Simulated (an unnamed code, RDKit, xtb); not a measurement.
**Which structure has the formula C2H4F3Si?**

Task: start from the formula C2H4F3Si (odd number of electrons), draw up candidate structures, narrow them down in stages, and characterise the one that lies lowest at 400 K.

The funnel: GFN2-xTB relaxations, single points with a density functional, relaxations at PBE0-D3(BJ)/def2-SVP, harmonic vibrations, and a last energy at a higher level. All values are calculated.

5 further runs of the same task are left out: 3 that didn't finish, 2 set aside as unsound or not needed.

### Step 1. Drawing up candidates

All bonding patterns within simple valence rules are listed by program: one Lewis structure each, at most two rings and one unusual centre or charged pair. O–O, O–halogen and N–halogen bonds and N–N–N chains are not drawn. That gives 36 candidates.

c009 F[SiH2][CH]C(F)F; c017 FC[CH][SiH](F)F; c037 [CH2]C[Si](F)(F)F; c063 CC(F)(F)[SiH]F; c134 [CH2]C(F)(F)[SiH2]F; c177 F[C]([SiH3])C(F)F; c196 C[Si](F)(F)[CH]F; c216 F[CH]C[SiH](F)F; c249 C[Si@H](F)[C](F)F; c251 F[CH][SiH](F)CF; c285 C[C](F)[SiH](F)F; c337 F[CH]C(F)(F)[SiH3]; c384 FC(F)(F)[CH][SiH3]; c417 C[C@H](F)[Si](F)F; c428 F[C](F)[C@H](F)[SiH3]; c489 F[CH][SiH2]C(F)F; c499 C[SiH]C(F)(F)F; c509 F[SiH2]C[C](F)F; c510 [CH2][Si@H](F)C(F)F; c532 FC(F)[C@H](F)[SiH2]; c568 FC[Si](F)CF; c644 FCC[Si](F)F; c645 [CH2][Si](F)(F)CF; c675 FCC(F)(F)[SiH2]; c724 C[CH][Si](F)(F)F; c791 FC[SiH]C(F)F; c799 [CH2][SiH2]C(F)(F)F; c812 FC[SiH2][C](F)F; c876 F[CH][C@H](F)[SiH2]F; c934 FC(F)(F)C[SiH2]; c935 [CH2][C@H](F)[SiH](F)F; c939 FC[C@H](F)[SiH]F; c948 FC[C](F)[SiH2]F; c953 [CH2][Si-]([CH2+])(F)(F)F; c961 C[Si](F)C(F)F; c986 F[SiH]CC(F)F.

Candidates are built by distance geometry, with a force field where one applies, in up to four conformers (letters a to d). 6 starts with atoms placed at random are added, to find patterns that the rules miss.

### Step 2. Cheap relaxation of all starts

All 116 starts are relaxed the same way. One of them, c876b (enumerated, embedded by distance geometry and MMFF94), in full:

Input file start.xyz:

```xyz
10
c876b
C     -0.954334    -1.048610     0.804459
C     -1.892704     0.110479     0.577607
F      0.317191    -0.943384     1.158406
F     -3.170242    -0.246298     0.994463
F     -2.353524    -0.514376    -2.174971
Si    -1.895430     0.683850    -1.196119
H     -1.308624    -2.109477     1.034985
H     -1.545930     0.911993     1.248354
H     -0.605670     1.133420    -1.601468
H     -2.913811     1.809655    -1.324608
```

On the command line:

```sh
$ xtb start.xyz --gfn 2 --opt --uhf 1
```

The program printed, shortened:

```text
* xtb version 6.7.1
[...]
          :  # basis functions                  34          :
[...]
          :  # electrons                        37          :
[...]
          :  Hamiltonian                  GFN2-xTB          :
[...]
          :  net charge                          0          :
          :  unpaired electrons                  1          :
[...]
   *** convergence criteria satisfied after 12 iterations ***
[...]
   *** GEOMETRY OPTIMIZATION CONVERGED AFTER 18 ITERATIONS ***
[...]
   *** convergence criteria satisfied after 3 iterations ***
[...]
         ::                     SUMMARY                     ::
         :::::::::::::::::::::::::::::::::::::::::::::::::::::
         :: total energy             -22.229380957379 Eh    ::
         :: gradient norm              0.000811764007 Eh/a0 ::
         :: HOMO-LUMO gap              2.779614774643 eV    ::
         ::.................................................::
         :: SCC energy               -22.343662855073 Eh    ::
         :: -> isotropic ES            0.047620853514 Eh    ::
         :: -> anisotropic ES         -0.000812065000 Eh    ::
         :: -> anisotropic XC         -0.006824442684 Eh    ::
         :: -> dispersion             -0.005406798838 Eh    ::
         :: repulsion energy           0.114281897693 Eh    ::
         :: add. restraining           0.000000000000 Eh    ::
         :: total charge              -0.000000000000 e     ::
         :::::::::::::::::::::::::::::::::::::::::::::::::::::
[...]
        19        1.0000           -0.3273513              -8.9077 (HOMO)
        20                         -0.2252023              -6.1281 (LUMO)
[...]
     #   Z          covCN         q      C6AA      α(0)
     1   6          2.708     0.053    26.791     8.472
     2   6          3.547     0.047    20.767     6.667
     3   9          0.785    -0.207    11.304     3.971
     4   9          0.794    -0.257    11.842     4.065
     5   9          0.705    -0.242    11.686     4.036
     6  14          3.436     0.553   102.559    19.784
     7   1          0.926     0.063     2.160     2.298
     8   1          0.924     0.054     2.266     2.354
     9   1          0.922    -0.038     3.814     3.054
    10   1          0.922    -0.028     3.587     2.962
[...]
     #   Z sym  total        # sym  WBO       # sym  WBO       # sym  WBO
 ---------------------------------------------------------------------------
     1   6      3.332 --     2      1.146     3      1.053     7      0.967
                             6      0.103
     2   6      3.873 --     1      1.146     8      0.962     4      0.936
                             6      0.714
     3   9      1.131 --     1      1.053
     4   9      1.012 --     2      0.936
     5   9      1.237 --     6      1.140
     6  14      3.760 --     5      1.140     9      0.886    10      0.883
                             2      0.714     1      0.103
     7   1      0.996 --     1      0.967
     8   1      0.997 --     2      0.962
     9   1      0.999 --     6      0.886
    10   1      0.999 --     6      0.883
[...]
molecular dipole:
                 x           y           z       tot (Debye)
 q only:        0.079       1.009      -0.667
   full:        0.123       0.939      -0.473       2.691
molecular quadrupole (traceless):
[...]
          | TOTAL ENERGY              -22.229380957379 Eh   |
          | GRADIENT NORM               0.000811764007 Eh/α |
          | HOMO-LUMO GAP               2.779614774643 eV   |
           -------------------------------------------------
[...]
```

### Step 3. Distinct minima at GFN2-xTB

116 of the 116 relaxations converged; 37 ended on a minimum already found. 79 distinct structures remain, the lowest 22 here:

| label | start | SMILES after | spin | energy (kcal/mol) |
| --- | --- | --- | --- | --- |
| c724a | drawn | C[CH][Si](F)(F)F | doublet | 0.0 |
| c037a | drawn | [CH2]C[Si](F)(F)F | doublet | 9.3 |
| c950 | random | C[C](F)[SiH](F)F | doublet | 29.7 |
| c285b | drawn | C[C](F)[SiH](F)F | doublet | 31.1 |
| c285a | drawn | C[C](F)[SiH](F)F | doublet | 31.1 |
| c644a | drawn | FCC[Si](F)F | doublet | 34.9 |
| c017a | drawn | FC[CH][SiH](F)F | doublet | 35.1 |
| c644b | drawn | FCC[Si](F)F | doublet | 35.1 |
| c647 | random | FC[CH][SiH](F)F | doublet | 35.2 |
| c644c | drawn | FCC[Si](F)F | doublet | 36.2 |
| c216a | drawn | F[CH]C[SiH](F)F | doublet | 36.6 |
| c417b | drawn | C[C@H](F)[Si](F)F | doublet | 36.7 |
| c417a | drawn | C[C@H](F)[Si](F)F | doublet | 36.7 |
| c216b | drawn | F[CH]C[SiH](F)F | doublet | 37.3 |
| c216c | drawn | F[CH]C[SiH](F)F | doublet | 37.7 |
| c417c | drawn | C[C@H](F)[Si](F)F | doublet | 38.2 |
| c935b | drawn | [CH2][C@H](F)[SiH](F)F | doublet | 43.8 |
| c935d | drawn | [CH2][C@H](F)[SiH](F)F | doublet | 44.6 |
| c935c | drawn | [CH2][C@H](F)[SiH](F)F | doublet | 46.4 |
| c196b | drawn | C[Si](F)(F)[CH]F | doublet | 46.5 |
| c196a | drawn | C[Si](F)(F)[CH]F | doublet | 46.9 |
| c645c | drawn | [CH2][Si](F)(F)CF | doublet | 53.9 |

GFN2-xTB has no spin polarisation, so it can't rank spin states and is rough for open shells.

### Step 4. Second filter: single points

A choice of the minima (the low ones first, few conformers of a pattern, up to a cap) and the lowest that fell apart get a single point at r2SCAN-D4/def2-SVP on the tight-binding geometry, and one at HF/STO-3G for comparison. The first, c724a:

Input file input.yaml:

```yaml
basis:
  gaussian: {orbitals: def2-SVP}
crystal:
  periodic: [false, false, false]
  atoms:
    - {symbol: C, position_ang: [-1.853076, 0.916207, -0.223234]}
    - {symbol: C, position_ang: [-1.503737, -0.425162, -0.730077]}
    - {symbol: F, position_ang: [-2.206609, -2.314812, 1.351050]}
    - {symbol: F, position_ang: [0.182088, -1.679980, 1.268365]}
    - {symbol: F, position_ang: [-0.764005, -3.167726, -0.533279]}
    - {symbol: Si, position_ang: [-1.081358, -1.866807, 0.318146]}
    - {symbol: H, position_ang: [-2.848492, 1.205386, -0.572967]}
    - {symbol: H, position_ang: [-1.830864, 0.966644, 0.861286]}
    - {symbol: H, position_ang: [-1.167154, 1.665252, -0.629438]}
    - {symbol: H, position_ang: [-1.506250, -0.531442, -1.805177]}
magnetization: {spin_polarized: true, initial_magnetization: 1}
hamiltonian: {xc: {name: r2SCAN}, dispersion: d4}
scf: {lower_state_search: "off"}
```

On the command line:

```sh
$ dft run input.yaml --threads 2 --pin off --max-ram 4350MiB --events-out events.jsonl --progress --plain --runs-dir runs
```

The program printed, shortened:

```text
Warning: RAYON_NUM_THREADS=2 ignored (pool sized by the plan → 2); use --threads N
Functional definition: r2SCAN
  name "r2SCAN"
[...]
1188 factors; their error is unknown
[...]
mean field -18155.51016681 eV, -667.2026923833 hartree, gradient 6.8e-6 eV, S^2 0.755467; 0 other end points of the search recorded, 0 dependent functions left out
reference -18155.51017670 eV, -667.2026927468 hartree; 29, 28 occupied and 79, 80 virtual orbitals, 1188 factors
Total energy: -18155.55998475 eV, -667.2045231591 hartree
Checks for a lower state left out: stability, starts, cluster_reference, orbital_swaps, neighbouring_geometries, increment
```

Run time: 4.2 s. Hardware: 2 threads of Arm Neoverse V1, shared host.

Relative energies in kcal/mol, each column from its lowest structure that stays in one piece:

```
label                        SMILES     spin  GFN2-xTB  HF/STO-3G  r2SCAN-D4/def2-SVP
c724a              C[CH][Si](F)(F)F  doublet       0.0        0.0                 0.0
c037a             [CH2]C[Si](F)(F)F  doublet       9.3        3.9                 3.7
 c950              C[C](F)[SiH](F)F  doublet      29.7       19.7                49.0
c285b              C[C](F)[SiH](F)F  doublet      31.1       18.7                50.3
 c385  [CH][CH][SiH]([F])[F].[FH] ‡  doublet      81.0       87.7                82.0
```

‡ marks the bonded skeleton alone, with all bonds drawn single: no Lewis structure was assigned that passes a check against the bond lengths.

### Step 5. Third filter: density-functional geometries

3 candidates are relaxed at PBE0-D3(BJ)/def2-SVP (chosen among the lowest in one piece). The first, c724a:

Input file input.yaml:

```yaml
crystal:
  periodic: [false, false, false]
  atoms:
    - symbol: C
      position_ang: [-1.853076, 0.916207, -0.223234]
    - symbol: C
      position_ang: [-1.503737, -0.425162, -0.730077]
    - symbol: F
      position_ang: [-2.206609, -2.314812, 1.351050]
    - symbol: F
      position_ang: [0.182088, -1.679980, 1.268365]
    - symbol: F
      position_ang: [-0.764005, -3.167726, -0.533279]
    - symbol: Si
      position_ang: [-1.081358, -1.866807, 0.318146]
    - symbol: H
      position_ang: [-2.848492, 1.205386, -0.572967]
    - symbol: H
      position_ang: [-1.830864, 0.966644, 0.861286]
    - symbol: H
      position_ang: [-1.167154, 1.665252, -0.629438]
    - symbol: H
      position_ang: [-1.506250, -0.531442, -1.805177]
basis:
  gaussian: {orbitals: def2-SVP}
relax: {f_tol: 0.003}
hamiltonian: {xc: {name: PBE0}, dispersion: d3bj}
magnetization: {spin_polarized: true, initial_magnetization: 1}
```

On the command line:

```sh
$ dft run input.yaml --threads 2 --pin off --max-ram 4350MiB --events-out events.jsonl --progress --plain --runs-dir runs
```

The program printed, shortened:

```text
Warning: RAYON_NUM_THREADS=2 ignored (pool sized by the plan → 2); use --threads N
[...]
Functional definition: PBE0
  name "PBE0"
[...]
1125 factors; integrals over basis functions are off by at most 4.7e-4 eV
[...]
mean field -18147.18519273 eV, -666.8967552289 hartree, gradient 3.7e-5 eV, S^2 0.753915; 0 other end points of the search recorded, 0 dependent functions left out
[...]
reference -18147.18521765 eV, -666.8967561448 hartree; 29, 28 occupied and 79, 80 virtual orbitals, 1125 factors
relax step   1: F+E_penalty+E_count = -18147.34721037 eV  Δ(F+E_penalty+E_count) = +0.000e0 eV  max|allowed force component| = 7.412e-1 eV/Å  Δτ_max = 0.0000 Å  (28 SCF iters, accepted)
[...]
relax step   4: F+E_penalty+E_count = -18147.42748838 eV  Δ(F+E_penalty+E_count) = -1.670e-4 eV  max|allowed force component| = 1.833e-2 eV/Å  Δτ_max = 0.0027 Å  (25 SCF iters, accepted)
[...]
Total energy: -18147.42753488 eV, -666.9056611388 hartree
Atom 0 at    -1.849332     0.901726    -0.212898 Å, force    -0.000581     0.000243     0.000602 eV/Å
Atom 1 at    -1.496206    -0.450215    -0.719790 Å, force     0.000287    -0.001547    -0.001493 eV/Å
Atom 2 at    -2.258323    -2.269908     1.337202 Å, force    -0.001510     0.000104    -0.000742 eV/Å
Atom 3 at     0.206275    -1.615506     1.248281 Å, force     0.001552     0.000552    -0.001078 eV/Å
Atom 4 at    -0.766298    -3.171606    -0.575738 Å, force    -0.000091    -0.000039     0.001477 eV/Å
Atom 5 at    -1.077903    -1.879451     0.320692 Å, force    -0.000174     0.000857    -0.001183 eV/Å
Atom 6 at    -2.855645     1.201001    -0.558409 Å, force    -0.000126    -0.000210     0.000203 eV/Å
Atom 7 at    -1.835716     0.974486     0.883961 Å, force    -0.000107    -0.000292    -0.000440 eV/Å
Atom 8 at    -1.155844     1.664847    -0.610675 Å, force     0.000578     0.000000     0.000453 eV/Å
Atom 9 at    -1.490465    -0.587815    -1.807952 Å, force     0.000173     0.000331     0.002201 eV/Å
Dipole moment:    -0.156800     0.543370    -0.312690 e Å
```

Wall time 25 s (2 threads of Arm Neoverse V1, shared host).

Energy change by step (eV): 0.0000, -0.0634, -0.0801, -0.0803, -0.0803.

After the run. Bond lengths: C1–C2 1.486 Å, C2–Si6 1.817 Å, F3–Si6 1.606 Å, F4–Si6 1.606 Å, F5–Si6 1.603 Å, C1–H7 1.105 Å, C1–H8 1.099 Å, C1–H9 1.105 Å, C2–H10 1.097 Å. Some angles: C1–C2–Si6 125.1°, C2–Si6–F3 112.6°, C2–Si6–F4 112.7°, C2–Si6–F5 111.0°, F3–Si6–F4 105.2°, F3–Si6–F5 107.5°, F4–Si6–F5 107.5°, C1–C2–H10 117.0°, Si6–C2–H10 117.9°, C2–C1–H7 110.9°.

### Step 6. Ranking at PBE0-D3(BJ)/def2-SVP

```
label     spin  r2SCAN-D4/def2-SVP (kcal/mol)  PBE0-D3(BJ)/def2-SVP, relaxed (kcal/mol)  time
c724a  doublet                            0.0                                       0.0  25 s
c037a  doublet                            3.7                                       3.2  30 s
 c950  doublet                           49.0                                      47.1  56 s
```

c724a: Bond lengths: C1–C2 1.486 Å, C2–Si6 1.817 Å, F3–Si6 1.606 Å, F4–Si6 1.606 Å, F5–Si6 1.603 Å, C1–H7 1.105 Å, C1–H8 1.099 Å, C1–H9 1.105 Å, C2–H10 1.097 Å. Some angles: C1–C2–Si6 125.1°, C2–Si6–F3 112.6°, C2–Si6–F4 112.7°, C2–Si6–F5 111.0°, F3–Si6–F4 105.2°, F3–Si6–F5 107.5°, F4–Si6–F5 107.5°, C1–C2–H10 117.0°, Si6–C2–H10 117.9°, C2–C1–H7 110.9°.

c037a: Bond lengths: C1–C2 1.483 Å, C2–Si6 1.850 Å, F3–Si6 1.604 Å, F4–Si6 1.605 Å, F5–Si6 1.604 Å, C1–H7 1.092 Å, C1–H8 1.092 Å, C2–H9 1.104 Å, C2–H10 1.104 Å. Some angles: C1–C2–Si6 110.3°, C2–Si6–F3 111.4°, C2–Si6–F4 112.6°, C2–Si6–F5 111.4°, F3–Si6–F4 107.0°, F3–Si6–F5 107.2°, F4–Si6–F5 107.0°, C1–C2–H9 112.3°, C1–C2–H10 112.3°, Si6–C2–H9 107.2°.

c950: Bond lengths: C1–C2 1.476 Å, C1–F5 1.342 Å, C1–Si6 1.840 Å, F3–Si6 1.616 Å, F4–Si6 1.616 Å, C2–H7 1.098 Å, C2–H8 1.105 Å, Si6–H9 1.477 Å, C2–H10 1.106 Å. Some angles: C2–C1–F5 114.9°, C2–C1–Si6 128.7°, F5–C1–Si6 116.4°, C1–Si6–F3 112.6°, C1–Si6–F4 105.7°, F3–Si6–F4 106.2°, C1–C2–H7 110.4°, C1–C2–H8 110.9°, C1–C2–H10 111.2°, C1–Si6–H9 114.3°.

### Step 7. Are they minima? Harmonic frequencies

The lowest few in one piece go on as finalists. Harmonic vibrations at PBE0-D3(BJ)/def2-SVP test each finalist and give the zero-point energy and the thermal terms. The first, c724a:

Input file input.yaml:

```yaml
crystal:
  periodic: [false, false, false]
  atoms:
    - {symbol: C, position_ang: [-1.849332, 0.901726, -0.212898]}
    - {symbol: C, position_ang: [-1.496206, -0.450215, -0.719790]}
    - {symbol: F, position_ang: [-2.258323, -2.269908, 1.337202]}
    - {symbol: F, position_ang: [0.206275, -1.615506, 1.248281]}
    - {symbol: F, position_ang: [-0.766298, -3.171606, -0.575738]}
    - {symbol: Si, position_ang: [-1.077903, -1.879451, 0.320692]}
    - {symbol: H, position_ang: [-2.855645, 1.201001, -0.558409]}
    - {symbol: H, position_ang: [-1.835716, 0.974486, 0.883961]}
    - {symbol: H, position_ang: [-1.155844, 1.664847, -0.610675]}
    - {symbol: H, position_ang: [-1.490465, -0.587815, -1.807952]}
basis:
  gaussian:
    orbitals: def2-SVP
magnetization:
  spin_polarized: true
  initial_magnetization: 1
hamiltonian:
  xc: {name: PBE0}
  dispersion: d3bj
scf:
  lower_state_search: off
phonons: {}
```

On the command line:

```sh
$ dft run input.yaml --threads 2 --pin off --max-ram 4350MiB --events-out events.jsonl --progress --plain --runs-dir runs
```

The program printed, shortened:

```text
Warning: RAYON_NUM_THREADS=2 ignored (pool sized by the plan → 2); use --threads N
[... 2 set-up lines as earlier in the session ...]
[...]
1126 factors; integrals over basis functions are off by at most 3.6e-4 eV
[...]
mean field -18147.26509033 eV, -666.8996914114 hartree, gradient 2.6e-6 eV, S^2 0.753980; 0 other end points of the search recorded, 0 dependent functions left out
[...]
reference -18147.26511538 eV, -666.8996923323 hartree; 29, 28 occupied and 79, 80 virtual orbitals, 1126 factors
[...]
1126 factors; integrals over basis functions are off by at most 3.6e-4 eV
mean field -18147.26493112 eV, -666.8996855606 hartree, gradient 2.2e-6 eV, S^2 0.753981; 0 other end points of the search recorded, 0 dependent functions left out
[...]
reference -18147.26495617 eV, -666.8996864814 hartree; 29, 28 occupied and 79, 80 virtual orbitals, 1126 factors
[...]
1126 factors; integrals over basis functions are off by at most 3.6e-4 eV
[...]
WARN: phonons: modes at or below zero, which the zero-point energy, F, S and C_V leave out: 1, the lowest at -50.10 cm⁻¹. A minimum has none, and a first-order saddle one
[...]
Atom 2 at    -2.258323    -2.269908     1.337202 Å, force    -0.001478     0.000068    -0.000773 eV/Å
Atom 3 at     0.206275    -1.615506     1.248281 Å, force     0.001546     0.000513    -0.001098 eV/Å
Atom 4 at    -0.766298    -3.171606    -0.575738 Å, force    -0.000065    -0.000196     0.001430 eV/Å
Atom 5 at    -1.077903    -1.879451     0.320692 Å, force    -0.000220     0.001063    -0.001093 eV/Å
Atom 6 at    -2.855645     1.201001    -0.558409 Å, force    -0.000140    -0.000199     0.000202 eV/Å
Atom 7 at    -1.835716     0.974486     0.883961 Å, force    -0.000116    -0.000254    -0.000428 eV/Å
Atom 8 at    -1.155844     1.664847    -0.610675 Å, force     0.000580     0.000011     0.000457 eV/Å
Atom 9 at    -1.490465    -0.587815    -1.807952 Å, force     0.000194     0.000269     0.002218 eV/Å
Dipole moment:    -0.156799     0.543368    -0.312692 e Å
Vibrations: -50.10 64.42 126.25 227.05 266.63 315.20 349.21 418.85 539.56 678.54 883.34 942.84 965.04 973.43 1009.68 1148.63 1311.47 1368.64 1438.37 1464.32 3024.70 3092.22 3155.52 3187.09 cm⁻¹, zero-point energy 1.670750 eV
Checks for a lower state left out: stability, starts, cluster_reference, orbital_swaps, neighbouring_geometries, increment
```

It took 2.6 min on 2 threads of Arm Neoverse V1, shared host.

### Step 8. c724a is a saddle point: moving off it

The lowest mode of c724a is imaginary, 50i cm⁻¹. The structure is pushed 0.25 Å along it and relaxed again.

Input file input.yaml:

```yaml
crystal:
  periodic: [false, false, false]
  atoms:
    - {symbol: C, position_ang: [-1.913800, 0.885178, -0.220783]}
    - {symbol: C, position_ang: [-1.459814, -0.447476, -0.715249]}
    - {symbol: F, position_ang: [-2.262837, -2.228161, 1.336795]}
    - {symbol: F, position_ang: [0.227575, -1.642045, 1.247154]}
    - {symbol: F, position_ang: [-0.774609, -3.179786, -0.569591]}
    - {symbol: Si, position_ang: [-1.071237, -1.881447, 0.330762]}
    - {symbol: H, position_ang: [-2.871940, 1.187188, -0.711407]}
    - {symbol: H, position_ang: [-2.079902, 0.905514, 0.884920]}
    - {symbol: H, position_ang: [-1.151814, 1.670136, -0.469418]}
    - {symbol: H, position_ang: [-1.339332, -0.552632, -1.818666]}
basis:
  gaussian: {orbitals: def2-SVP}
magnetization: {spin_polarized: true, initial_magnetization: 1}
hamiltonian: {xc: pbe0, dispersion: d3bj}
relax: {f_tol: 0.003}
```

On the command line:

```sh
$ dft run input.yaml --threads 2 --pin off --max-ram 4350MiB --events-out events.jsonl --progress --plain --runs-dir runs
```

The program printed, shortened:

```text
Warning: RAYON_NUM_THREADS=2 ignored (pool sized by the plan → 2); use --threads N
[...]
[... 2 set-up lines as earlier in the session ...]
[...]
1127 factors; integrals over basis functions are off by at most 3.8e-4 eV
[...]
mean field -18147.24345003 eV, -666.8988961452 hartree, gradient 5.3e-5 eV, S^2 0.754081; 0 other end points of the search recorded, 0 dependent functions left out
[...]
reference -18147.24347532 eV, -666.8988970746 hartree; 29, 28 occupied and 79, 80 virtual orbitals, 1127 factors
relax step   1: F+E_penalty+E_count = -18147.40567248 eV  Δ(F+E_penalty+E_count) = +0.000e0 eV  max|allowed force component| = 5.932e-1 eV/Å  Δτ_max = 0.0000 Å  (28 SCF iters, accepted)
[...]
relax step   7: F+E_penalty+E_count = -18147.43242256 eV  Δ(F+E_penalty+E_count) = -1.647e-3 eV  max|allowed force component| = 1.462e-1 eV/Å  Δτ_max = 0.0066 Å  (28 SCF iters, accepted)
[...]
Total energy: -18147.44696753 eV, -666.9063752753 hartree
Atom 0 at    -2.066425     0.812929    -0.261072 Å, force    -0.000177    -0.000356     0.000085 eV/Å
Atom 1 at    -1.216663    -0.340989    -0.654907 Å, force     0.000258    -0.000158    -0.000910 eV/Å
Atom 2 at    -1.877602    -1.753071     1.679848 Å, force     0.000023     0.000007     0.000158 eV/Å
Atom 3 at     0.512288    -2.121767     0.762888 Å, force    -0.000381     0.000156    -0.000102 eV/Å
Atom 4 at    -1.477958    -3.179237    -0.440295 Å, force     0.000045     0.000177    -0.000026 eV/Å
Atom 5 at    -1.010485    -1.852051     0.332342 Å, force     0.000244    -0.000320     0.000203 eV/Å
Atom 6 at    -2.841738     1.011684    -1.023625 Å, force     0.000037     0.000068    -0.000112 eV/Å
Atom 7 at    -2.568221     0.660708     0.704446 Å, force    -0.000021     0.000156     0.000230 eV/Å
Atom 8 at    -1.468323     1.740295    -0.195024 Å, force     0.000076     0.000185     0.000033 eV/Å
Atom 9 at    -0.682583    -0.262032    -1.610083 Å, force    -0.000104     0.000083     0.000441 eV/Å
Dipole moment:    -0.111218     0.550513    -0.299836 e Å
```

Run time: 1.8 min. Hardware: 2 threads of Arm Neoverse V1, shared host.

The energy changes by -0.45 kcal/mol.

(Part 1 of 2 ends here.)
